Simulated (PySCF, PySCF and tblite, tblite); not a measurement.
# C₂H₈BNO: a path driven as rotation about a bond, and NMR exchange, part 2 of 2

PySCF and tblite. Atoms count from 0. The steps go on from the part before.

## 10. Shieldings, end: PBE0/pcSseg-1

The job: settings as JSON, then the geometry in Å.

```
{"job": {"kind": "nmr", "xc": "PBE0", "basis": "pcSseg-1", "pop": false}, "charge": 0, "multiplicity": 1}
C      1.546020     0.175447    -0.677597
N      0.980143    -0.501004     0.461959
B     -0.333579    -0.697953     0.933565
O     -1.511006    -0.272612     0.392691
C     -1.702823     0.462164    -0.776583
H      2.120356    -0.513278    -1.322105
H      2.228618     0.989375    -0.376298
H      0.764783     0.623664    -1.300208
H      1.684218    -0.925314     1.054198
H     -0.445383    -1.331633     1.960878
H     -2.783785     0.617265    -0.915145
H     -1.323743    -0.064067    -1.670870
H     -1.226159     1.457594    -0.729982
```

The program printed:

```text
coarse grid: 10368 points
cycle   1  E = -235.5032643446  dE =  4.301e-01  |g| = 5.973e-01  |ddm| = 2.884e+00
cycle   2  E = -235.4315840916  dE =  7.168e-02  |g| = 8.763e-01  |ddm| = 1.106e+00
cycle   3  E = -235.5721146775  dE = -1.405e-01  |g| = 9.327e-02  |ddm| = 6.919e-01
cycle   4  E = -235.5734819484  dE = -1.367e-03  |g| = 4.117e-02  |ddm| = 7.673e-02
cycle   5  E = -235.5738113006  dE = -3.294e-04  |g| = 1.146e-02  |ddm| = 3.034e-02
cycle   6  E = -235.5738392619  dE = -2.796e-05  |g| = 1.980e-03  |ddm| = 8.485e-03
cycle   7  E = -235.5738401790  dE = -9.171e-07  |g| = 2.144e-04  |ddm| = 1.654e-03
final grid: 98800 points
cycle   8  E = -235.6108556465  dE = -3.078e-05  |g| = 1.047e-02  |ddm| = 2.309e-02
cycle   9  E = -235.6108322700  dE =  2.338e-05  |g| = 1.540e-02  |ddm| = 1.434e-02
cycle  10  E = -235.6108773354  dE = -4.507e-05  |g| = 1.604e-03  |ddm| = 8.965e-03
cycle  11  E = -235.6108779075  dE = -5.722e-07  |g| = 1.898e-04  |ddm| = 1.248e-03
cycle  12  E = -235.6108779149  dE = -7.380e-09  |g| = 6.282e-05  |ddm| = 1.885e-04
cycle  13  E = -235.6108779159  dE = -9.726e-10  |g| = 1.452e-05  |ddm| = 6.315e-05
converged SCF energy = -235.6108779159

GIAO shielding tensors (ppm)
atom      isotropic    diamagn.    paramagn.     s11        s22        s33       span
  0 C      153.317     244.949     -91.632    130.989    144.970    183.992     53.003
  1 N      177.481     321.424    -143.942    115.351    202.428    214.665     99.314
  2 B       77.517     197.263    -119.747     48.632     83.942     99.975     51.343
  3 O      247.443     391.371    -143.928    134.324    250.393    357.613    223.289
  4 C      129.966     245.512    -115.547    106.416    109.312    174.169     67.752
  5 H       28.556      28.375       0.181     24.026     26.516     35.126     11.100
  6 H       28.560      28.636      -0.076     24.019     26.525     35.135     11.116
  7 H       27.821      31.396      -3.575     23.217     29.137     31.109      7.892
  8 H       28.968      31.832      -2.864     21.596     29.091     36.216     14.620
  9 H       27.545      30.266      -2.721     24.336     27.579     30.719      6.383
 10 H       27.476      27.592      -0.116     23.544     25.895     32.988      9.444
 11 H       27.370      30.169      -2.799     23.910     26.008     32.192      8.282
 12 H       27.370      30.409      -3.040     23.918     25.980     32.211      8.293
```

Wall time 14 s (1 thread of Arm Neoverse N1, shared host); peak memory 0.6 GiB.

This run: HOMO -7.13 eV, LUMO 1.32 eV; dipole 2.76 D.

## 11. Barriers, rates and exchange

The job: settings as JSON, then the geometry in Å.

```
{"job": {"smiles": "CNBOC", "charge": 0, "mult": 1, "motion": "rotation", "what": "aminoborane", "atoms": [2, 1], "drives": [{"terms": [["t", [3, 2, 1, 0], 0.25], ["t", [3, 2, 1, 8], 0.25], ["t", [9, 2, 1, 0], 0.25], ["t", [9, 2, 1, 8], 0.25]], "by": 180, "n": 12}], "flip": [2, 1], "study": "path", "level": {"kind": "nmr", "xc": "PBE0", "basis": "pcSseg-1"}, "fields": [250, 600, 700], "first": 0, "seed": 501, "refine": {"xc": "PBE0", "basis": "def2-SVP"}, "kind": "path"}, "charge": 0, "multiplicity": 1}
C      2.149340    -0.071196    -0.222381
N      0.713357     0.067242    -0.246485
B     -0.235331    -0.933406    -0.010926
O     -1.576018    -0.731677    -0.050027
C     -2.162905     0.510955    -0.332367
H      2.401140    -1.102432     0.012694
H      2.595955     0.579629     0.536260
H      2.586525     0.183204    -1.193302
H      0.422758     1.009462    -0.461913
H      0.103072    -2.025840     0.238408
H     -1.872444     1.266867     0.405551
H     -3.246031     0.380730    -0.294960
H     -1.883807     0.866950    -1.330223
```

The program printed:

```text
stationary points (kcal/mol above the start)
  n  kind          group   xTB      DFT    lowest mode
  0  minimum      Cs       0.00     0.00     120.7
  1  saddle       C1      15.92    18.79    -174.1
  2  minimum      Cs       3.16     3.42      31.6

GFN2-xTB energies: T/K, barrier G, reaction G (kcal/mol), k forward, k back (1/s)
 150.00    15.19     3.17    4.6e-10   1.89e-05
 200.00    15.27     3.16   0.000172      0.492
 250.00    15.37     3.17      0.384        227
 298.15    15.47     3.19       56.5   1.22e+04
 350.00    15.60     3.21   2.65e+03   2.67e+05
 400.00    15.73     3.24   4.23e+04   2.48e+06
 500.00    16.02     3.31   2.07e+06   5.77e+07

PBE0-D3(BJ)/def2-SVP energies: T/K, barrier G, reaction G (kcal/mol), k forward, k back (1/s)
 150.00    17.91     3.30   4.98e-14   3.16e-09
 200.00    17.99     3.29   1.82e-07   0.000722
 250.00    18.09     3.30     0.0016       1.23
 298.15    18.20     3.32      0.572        154
 350.00    18.32     3.34       52.9   6.43e+03
 400.00    18.45     3.37   1.38e+03   9.51e+04
 500.00    18.74     3.44   1.34e+05   4.24e+06

PBE0/pcSseg-1 + D3(BJ) energies: T/K, barrier G, reaction G (kcal/mol), k forward, k back (1/s)
 150.00    18.06     3.42   3.05e-14   2.97e-09
 200.00    18.14     3.42   1.26e-07    0.00069
 250.00    18.23     3.43     0.0012       1.19
 298.15    18.34     3.44      0.447        149
 350.00    18.47     3.47       42.9   6.26e+03
 400.00    18.60     3.49   1.15e+03   9.29e+04
 500.00    18.89     3.56   1.15e+05   4.17e+06
```

Barriers by level (kcal/mol; entropies in cal/(mol K)). Zero-point and thermal terms come from xTB in every row. ΔG‡ leaves symmetry out; the rate counts equivalent paths (a factor of 2); effective ΔG‡, where given, is the barrier that would give that rate by Eyring's equation alone:

```
                 level    ΔE‡  with zero-point    ΔH‡   ΔS‡  ΔG‡ (298 K)  ΔE of reaction  k at 298 K (1/s)  effective ΔG‡
              GFN2-xTB  15.92            15.09  14.70  -2.6        15.47            3.16                56          15.06
  PBE0-D3(BJ)/def2-SVP  18.64            17.81  17.42  -2.6        18.20            3.29              0.57          17.78
PBE0/pcSseg-1 + D3(BJ)  18.79            17.96  17.56  -2.6        18.34            3.41              0.45          17.93
```

Sites that the driver pairs across this motion, and where their lines would merge (no couplings; faster rotations or exchange between molecules can average them sooner):

```
nucleus                            sites: shielding (ppm)  proton frequency (MHz)  spread (Hz)  coalescence (K)  lines at 298 K
    11B                          B2: 73.9; B2 (end): 77.5                     700          816        not given               –
    13C                        C4: 134.1; C4 (end): 130.0                     700          723        not given               –
     1H                        H9: 27.09; H9 (end): 27.55                     700          317        not given               –
     1H  H10, H11, H12: 27.86; H10, H11, H12 (end): 27.41                     700          316        not given               –
    13C                        C0: 151.9; C0 (end): 153.3                     700          257        not given               –
    17O                        O3: 245.1; O3 (end): 247.4                     700          226        not given               –
     1H        H5, H6, H7: 28.48; H5, H6, H7 (end): 28.31                     700          116        not given               –
    15N                        N1: 179.1; N1 (end): 177.5                     700          112        not given               –
```

A dash: the driver gave no coalescence for this row (it judged the minor form too scarce).

Rows that set an atom against itself at the end compare its shielding in the two forms.

Lines of quadrupolar nuclei are broad, so their coalescence could hardly be seen.

## 12. Results

What follows sums up all 2 parts.

| quantity | value |
| --- | --- |
| barrier (PBE0/pcSseg-1 + D3(BJ)) | ΔE‡ 18.8, ΔG‡(298 K) 18.3 kcal/mol |
| barrier (GFN2-xTB) | ΔE‡ 15.9 kcal/mol |
| rate at 298 K | 0.45 s⁻¹ |
| end of the path | 3.4 kcal/mol from the start |

**Reading.** DFT puts the top 18.8 kcal/mol above the start (xTB: 15.9); the rate from the DFT barrier is 0.45 s⁻¹ at 298 K. An error of 1.4 kcal/mol changes that rate tenfold. It was not proven that each saddle links the two ends.
